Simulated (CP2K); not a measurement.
# C2H9FSi2 (SMILES C[Si](C)(F)[SiH3]): a chain of runs, part 2 of 2

CP2K 2026.2. Earlier steps stand in the parts before.

## (3) The doublet anion: energy and forces at GFN2-xTB (run 2)

molecule.pdb

```
HETATM    1 C    MOL A   1       6.598   9.223   8.070  1.00  0.00           C
HETATM    2 Si   MOL A   1       8.416   8.927   7.595  1.00  0.00          SI
HETATM    3 C    MOL A   1       9.575   9.683   8.901  1.00  0.00           C
HETATM    4 F    MOL A   1       8.635   9.875   6.281  1.00  0.00           F
HETATM    5 Si   MOL A   1       8.910   6.747   7.011  1.00  0.00          SI
HETATM    6 H    MOL A   1       6.313   8.664   8.957  1.00  0.00           H
HETATM    7 H    MOL A   1       6.409  10.276   8.268  1.00  0.00           H
HETATM    8 H    MOL A   1       5.934   8.916   7.267  1.00  0.00           H
HETATM    9 H    MOL A   1       9.332  10.727   9.082  1.00  0.00           H
HETATM   10 H    MOL A   1      10.610   9.642   8.571  1.00  0.00           H
HETATM   11 H    MOL A   1       9.517   9.162   9.852  1.00  0.00           H
HETATM   12 H    MOL A   1       8.759   5.859   8.169  1.00  0.00           H
HETATM   13 H    MOL A   1      10.283   6.573   6.527  1.00  0.00           H
HETATM   14 H    MOL A   1       8.024   6.224   5.966  1.00  0.00           H
END
```

gas.inp

```
&GLOBAL
  PROJECT_NAME gas
  RUN_TYPE ENERGY_FORCE
  PRINT_LEVEL MEDIUM
&END

&FORCE_EVAL
  METHOD QUICKSTEP
  &DFT
    CHARGE -1
    MULTIPLICITY 2
    LSD T
    ! Quickstep
    &QS
      METHOD XTB
      EPS_DEFAULT 1.0E-10
      &XTB
        GFN_TYPE TBLITE
        &TBLITE
          METHOD GFN2
        &END
        CHECK_ATOMIC_CHARGES F
      &END
    &END
    &POISSON
      PERIODIC NONE
      POISSON_SOLVER ANALYTIC
    &END
    &SCF
      SCF_GUESS ATOMIC
      EPS_SCF 1.0E-07
      MAX_SCF 150
      ADDED_MOS 8
      &DIAGONALIZATION
        ALGORITHM STANDARD
      &END
      &MIXING
        METHOD DIRECT_P_MIXING
        ALPHA 0.4
      &END
    &END
    ! extra output
    &PRINT
      &MOMENTS
        PERIODIC F
        REFERENCE COM
        MAX_MOMENT 1
      &END
      &MO ON
        ENERGIES T
        OCCUPATION_NUMBERS T
        NDIGITS 6
        &EACH
          QS_SCF 0
        &END
        ADD_LAST NUMERIC
      &END
      &HIRSHFELD OFF
      &END
    &END
  &END
  ! atoms, cell and kinds
  &SUBSYS
    ! box in angstrom
    &CELL
      ABC 16.7 16.9 15.9
      PERIODIC NONE
    &END
    &TOPOLOGY
      COORD_FILE_NAME molecule.pdb
      COORD_FILE_FORMAT PDB
      CONN_FILE_FORMAT OFF
      &CENTER_COORDINATES
      &END
    &END
  &END
  ! extra output
  &PRINT
    &FORCES ON
    &END
  &END
&END
```

Started as:

```console
$ OMP_NUM_THREADS=1 cp2k.psmp -i gas.inp -o gas.out
```

The program printed (excerpt; [...] marks lines left out):

```text
CP2K| version string:                                       CP2K version 2026.2
[...]
 GLOBAL| Method name                                                        CP2K
[...]
 GLOBAL| Run type                                                   ENERGY_FORCE
[...]
                             - Atoms:                                         14
[...]
                             - Spherical basis functions:                     39
[...]
 Number of electrons:                                                         17
[...]
  *** SCF run converged in    20 steps ***
[...]
  Fermi energy:                                                 0.01240102966355
[...]
 TB_DIPOLE| Moment [Debye]         -0.33392937       1.33486504       0.54498586
 TB_DIPOLE| Derivative [a.u.]       0.00000000       0.00000000       0.00000000
[...]
 ENERGY| Total FORCE_EVAL ( QS ) energy [hartree]            -17.199635523125885
 FORCES| Atomic forces [hartree/bohr]
 FORCES|   Atom     x               y               z               |f|
 FORCES|      1 -6.72207119E-03  1.06757056E-02 -1.89973277E-03   1.27579746E-02
 FORCES|      2  3.95983752E-03 -6.83151109E-02  2.28019971E-02   7.21288136E-02
 FORCES|      3  4.01050610E-03  1.20358641E-02  1.55968240E-04   1.26874154E-02
 FORCES|      4  9.14128633E-04  2.37067618E-02 -1.60265006E-02   2.86303145E-02
 FORCES|      5 -3.58219085E-03  5.47213441E-02 -2.35686817E-02   5.96886953E-02
 FORCES|      6  2.01822610E-04  8.23599996E-04 -7.54073202E-04   1.13475800E-03
 FORCES|      7 -4.49406091E-03  2.51571587E-03  5.79252818E-04   5.18275444E-03
 FORCES|      8 -1.59231113E-04 -5.17241883E-05 -1.05362535E-03   1.06684409E-03
 FORCES|      9  2.42484964E-03  4.14560351E-03  2.67156155E-03   5.49574065E-03
 FORCES|     10  3.29189411E-04 -1.01465763E-04 -6.73045685E-04   7.56076360E-04
 FORCES|     11 -6.41259257E-05  3.72538532E-04 -6.50434681E-04   7.52304703E-04
 FORCES|     12  1.15794575E-04 -1.80283948E-02  1.33713277E-02   2.24461317E-02
 FORCES|     13  8.42984668E-03 -1.07322505E-02  4.17862488E-03   1.42725058E-02
[...]
```

Run time: 0.57 s. Hardware: 1 thread of Arm Neoverse N1, shared host; peak memory 0.14 GiB.

## (4) The doublet anion: a geometry optimisation at GFN2-xTB (run 3)

molecule.pdb is that of step 3.

gas.inp

```
&GLOBAL
  PROJECT gas
  RUN_TYPE GEO_OPT
  PRINT_LEVEL LOW
&END GLOBAL
&MOTION
  &GEO_OPT
    OPTIMIZER LBFGS
    MAX_ITER 100
    MAX_FORCE 4.5E-04
    RMS_FORCE 3.0E-04
  &END GEO_OPT
  &PRINT
    &TRAJECTORY
      &EACH
        GEO_OPT 1
      &END EACH
    &END TRAJECTORY
    &FORCES ON
      &EACH
        GEO_OPT 1
      &END EACH
    &END FORCES
    &RESTART OFF
    &END RESTART
    &RESTART_HISTORY OFF
    &END RESTART_HISTORY
  &END PRINT
&END MOTION
&FORCE_EVAL
  METHOD Quickstep
  &DFT
    CHARGE -1
    MULTIPLICITY 2
    LSD T
    &QS
      METHOD XTB
      EPS_DEFAULT 1.0E-10
      &XTB
        GFN_TYPE TBLITE
        &TBLITE
          METHOD GFN2
        &END TBLITE
        CHECK_ATOMIC_CHARGES F
      &END XTB
    &END QS
    &POISSON
      PERIODIC NONE
      POISSON_SOLVER ANALYTIC
    &END POISSON
    &SCF
      SCF_GUESS ATOMIC
      EPS_SCF 1.0E-07
      MAX_SCF 150
      ADDED_MOS 8
      &DIAGONALIZATION
        ALGORITHM STANDARD
      &END DIAGONALIZATION
      &MIXING
        METHOD DIRECT_P_MIXING
        ALPHA 0.4
      &END MIXING
    &END SCF
    &PRINT
      &MOMENTS
        PERIODIC F
        REFERENCE COM
        MAX_MOMENT 1
      &END MOMENTS
      &MULLIKEN OFF
      &END MULLIKEN
      &HIRSHFELD OFF
      &END HIRSHFELD
    &END PRINT
  &END DFT
  &SUBSYS
    &CELL
      ABC 16.7 16.9 15.9
      PERIODIC NONE
    &END CELL
    &TOPOLOGY
      COORD_FILE_NAME molecule.pdb
      COORD_FILE_FORMAT PDB
      CONN_FILE_FORMAT OFF
      &CENTER_COORDINATES
      &END CENTER_COORDINATES
    &END TOPOLOGY
  &END SUBSYS
&END FORCE_EVAL
```

Started as:

```console
$ OMP_NUM_THREADS=1 cp2k.psmp gas.inp > gas.out
```

The program printed (excerpt; [...] marks lines left out):

```text
CP2K| version string:                                       CP2K version 2026.2
[...]
 GLOBAL| Method name                                                        CP2K
[...]
 GLOBAL| Run type                                                        GEO_OPT
[...]
                             - Atoms:                                         14
[...]
                             - Spherical basis functions:                     39
[...]
 Number of electrons:                                                         17
[...]
  *** SCF run converged in    20 steps ***
[...]
 ENERGY| Total FORCE_EVAL ( QS ) energy [hartree]            -17.199635523125885
[...]
 OPT| Step number                                                              1
[...]
 OPT| Total energy [hartree]                                      -17.2128139024
[...]
 OPT| Step number                                                             72
[...]
 OPT| Total energy [hartree]                                      -17.2368996561
[...]
 OPT| Step number                                                             73
[...]
 OPT| Total energy [hartree]                                      -17.2369037662
[...]
 ***                    GEOMETRY OPTIMIZATION COMPLETED                      ***
[...]
  *** SCF run converged in     2 steps ***
[...]
  Fermi energy:                                                -0.06243287980606
[...]
 TB_DIPOLE| Moment [Debye]         -1.03958472       1.04671521       0.47118247
 TB_DIPOLE| Derivative [a.u.]       0.00000000       0.00000000       0.00000000
 ENERGY| Total FORCE_EVAL ( QS ) energy [hartree]            -17.236903766246964
[...]
```

Run time: 10 s. Hardware: 1 thread of Arm Neoverse N1, shared host; peak memory 0.14 GiB.

The path in brief:

```tsv
step	energy from the first frame kept (eV)	largest force (eV/Å)
1	0.0000	0.8569
4	-0.1771	0.9942
7	-0.2483	0.3280
10	-0.2815	0.1816
13	-0.3092	0.4471
16	-0.3580	0.1853
19	-0.3748	0.2170
22	-0.3987	0.1642
25	-0.4132	0.4006
28	-0.4579	0.5265
31	-0.5118	0.3021
34	-0.5504	0.8117
37	-0.5858	0.2436
40	-0.5971	0.1015
43	-0.6096	0.1660
46	-0.6214	0.2069
49	-0.6274	0.1187
52	-0.6350	0.0794
55	-0.6397	0.2950
58	-0.6476	0.0827
61	-0.6512	0.0454
64	-0.6534	0.0485
67	-0.6546	0.0809
70	-0.6552	0.0283
73	-0.6555	0.0164
74	-0.6555	0.0164
```

After the run. Bond lengths: C1–Si2 1.998 Å, Si2–C3 1.932 Å, Si2–F4 1.698 Å, Si2–Si5 2.311 Å, C1–H6 1.091 Å, C1–H7 1.091 Å, C1–H8 1.091 Å, C3–H9 1.089 Å, C3–H10 1.088 Å, C3–H11 1.089 Å, Si5–H12 1.498 Å, Si5–H13 1.534 Å, Si5–H14 1.499 Å. Some angles: C1–Si2–C3 97.5°, C1–Si2–F4 91.9°, C1–Si2–Si5 151.7°, C3–Si2–F4 100.5°, C3–Si2–Si5 105.9°, F4–Si2–Si5 99.1°, Si2–C1–H6 112.5°, Si2–C1–H7 111.6°, Si2–C1–H8 110.9°, Si2–C3–H9 112.2°.

## (5) Energy and forces at GFN2-xTB (run 4)

molecule.pdb

```
HETATM    1 C    MOL A   1       6.574   9.721   8.217  1.00  0.00           C
HETATM    2 Si   MOL A   1       8.255   8.787   7.677  1.00  0.00          SI
HETATM    3 C    MOL A   1       9.437   9.644   8.943  1.00  0.00           C
HETATM    4 F    MOL A   1       8.454   9.802   6.330  1.00  0.00           F
HETATM    5 Si   MOL A   1       9.394   6.929   6.908  1.00  0.00          SI
HETATM    6 H    MOL A   1       6.253   9.454   9.224  1.00  0.00           H
HETATM    7 H    MOL A   1       6.689  10.806   8.185  1.00  0.00           H
HETATM    8 H    MOL A   1       5.755   9.468   7.543  1.00  0.00           H
HETATM    9 H    MOL A   1       9.242  10.711   9.029  1.00  0.00           H
HETATM   10 H    MOL A   1      10.479   9.523   8.658  1.00  0.00           H
HETATM   11 H    MOL A   1       9.323   9.210   9.935  1.00  0.00           H
HETATM   12 H    MOL A   1       9.594   6.120   8.153  1.00  0.00           H
HETATM   13 H    MOL A   1      10.599   6.350   6.155  1.00  0.00           H
HETATM   14 H    MOL A   1       8.360   6.171   6.133  1.00  0.00           H
END
```

calc.inp

```
&GLOBAL
    PROJECT_NAME calc
    RUN_TYPE ENERGY_FORCE
    PRINT_LEVEL MEDIUM
&END

&FORCE_EVAL
    METHOD Quickstep
    &DFT
        &QS
            METHOD XTB
            EPS_DEFAULT 1.0E-10
            &XTB
                GFN_TYPE TBLITE
                &TBLITE
                    METHOD GFN2
                &END
                CHECK_ATOMIC_CHARGES F
            &END
        &END
        &POISSON
            PERIODIC NONE
            POISSON_SOLVER ANALYTIC
        &END
        &SCF
            SCF_GUESS ATOMIC
            EPS_SCF 1.0E-07
            MAX_SCF 150
            ADDED_MOS 8
            &DIAGONALIZATION
                ALGORITHM STANDARD
            &END
            &MIXING
                METHOD DIRECT_P_MIXING
                ALPHA 0.4
            &END
            &SMEAR ON
                METHOD FERMI_DIRAC
                ELECTRONIC_TEMPERATURE [K] 300
            &END
        &END
        &PRINT
            &MOMENTS
                PERIODIC F
                REFERENCE COM
                MAX_MOMENT 1
            &END
            &MO ON
                ENERGIES T
                OCCUPATION_NUMBERS T
                NDIGITS 6
                &EACH
                    QS_SCF 0
                &END
                ADD_LAST NUMERIC
            &END
            &HIRSHFELD OFF
            &END
        &END
    &END
    &SUBSYS
        # box in angstrom
        &CELL
            ABC 16.8 16.7 15.8
            PERIODIC NONE
        &END
        &TOPOLOGY
            COORD_FILE_NAME molecule.pdb
            COORD_FILE_FORMAT PDB
            CONN_FILE_FORMAT OFF
            &CENTER_COORDINATES
            &END
        &END
    &END
    &PRINT
        &FORCES ON
        &END
    &END
&END
```

Started as:

```console
$ OMP_NUM_THREADS=1 cp2k.psmp -i calc.inp > calc.out 2>&1
```

The program printed (excerpt; [...] marks lines left out):

```text
CP2K| version string:                                       CP2K version 2026.2
[...]
 GLOBAL| Method name                                                        CP2K
[...]
 GLOBAL| Run type                                                   ENERGY_FORCE
[...]
                             - Atoms:                                         14
[...]
                             - Spherical basis functions:                     39
[...]
 Number of electrons:                                                         32
[...]
  *** SCF run converged in    23 steps ***
[...]
  Fermi energy:                                                -0.30340858581686
[...]
 TB_DIPOLE| Moment [Debye]         -0.47409818      -1.46225390       1.02789724
 TB_DIPOLE| Derivative [a.u.]       0.00000000       0.00000000       0.00000000
[...]
 ENERGY| Total FORCE_EVAL ( QS ) energy [hartree]            -17.067475189453155
 FORCES| Atomic forces [hartree/bohr]
 FORCES|   Atom     x               y               z               |f|
 FORCES|      1  9.74062938E-04 -1.88361775E-02 -2.14408517E-03   1.89828207E-02
 FORCES|      2  2.51023765E-03  5.36438953E-02 -5.83488929E-03   5.40186517E-02
 FORCES|      3 -8.73856645E-04 -4.73467337E-03  1.58371990E-03   5.06842441E-03
 FORCES|      4  6.54500894E-04 -9.57200434E-03  7.17101300E-03   1.19781078E-02
 FORCES|      5 -6.34221288E-03 -4.24630935E-02 -1.29323470E-03   4.29535846E-02
 FORCES|      6  1.60313782E-03 -7.43848734E-04 -1.48512812E-03   2.30845562E-03
 FORCES|      7  6.15560304E-03 -5.79709154E-03 -2.13243583E-03   8.72037853E-03
 FORCES|      8  1.10326693E-03 -7.18849279E-05  5.55297922E-04   1.23722316E-03
 FORCES|      9 -2.51204859E-04 -2.56494090E-03 -1.19152472E-03   2.83932331E-03
 FORCES|     10 -1.03191626E-04  2.85502361E-04  8.02335827E-05   3.14002449E-04
 FORCES|     11  9.57167115E-04  1.05321962E-03 -6.14116050E-04   1.55002547E-03
 FORCES|     12 -9.16400791E-04  4.89266002E-03 -2.26732711E-03   5.46979750E-03
 FORCES|     13 -7.67740517E-03  2.10570322E-02  5.34923846E-03   2.30424718E-02
[...]
```

Run time: 0.52 s. Hardware: 1 thread of Arm Neoverse N1, shared host; peak memory 0.14 GiB.

## (6) Outcome

What follows sums up all 2 parts.

| quantity | value |
| --- | --- |
| run 1, GFN2-xTB: total energy at the end | -17.10221 Eh |
| run 1, GFN2-xTB: dipole moment (from atomic charges alone) | 1.62 D |
| doublet anion, run 2: total energy | -17.19964 Eh |
| doublet anion, run 2: HOMO energy (highest over α and β) | 0.18 eV |
| doublet anion, run 2: LUMO energy (lowest over α and β) | 0.50 eV |
| doublet anion, run 2: largest force on an atom | 3.709 eV/Å |
| doublet anion, run 3: total energy at the end | -17.23690 Eh |
| run 4, GFN2-xTB: total energy | -17.06748 Eh |
| run 4, GFN2-xTB: dipole moment (from atomic charges alone) | 1.85 D |
| run 4, GFN2-xTB: HOMO energy | -10.16 eV |
| run 4, GFN2-xTB: LUMO energy | -7.38 eV |
| run 4, GFN2-xTB: HOMO–LUMO gap | 2.78 eV |
| run 4, GFN2-xTB: largest force on an atom | 2.778 eV/Å |
| adiabatic electron affinity (to the doublet anion, no zero-point term) | 3.665 eV |

xTB total energies overstate such differences by several eV unless an empirical shift is taken off; none is applied here. The largest force (run 4, GFN2-xTB) is 2.78 eV/Å: the shape isn't a stationary point for this species at this level. The adiabatic electron affinity (to the doublet anion, no zero-point term) is 3.67 eV (85 kcal/mol). The dipole (run 1, GFN2-xTB) comes from point charges on the atoms alone, without atomic dipoles, so it is partial. The optimisation (run 1, GFN2-xTB) took 25 steps and changed the energy by -0.390 eV. The HOMO (doublet anion, run 2) lies at positive energy, 0.18 eV: the electron is unbound at this level or held by a compact basis; values depend on the basis.
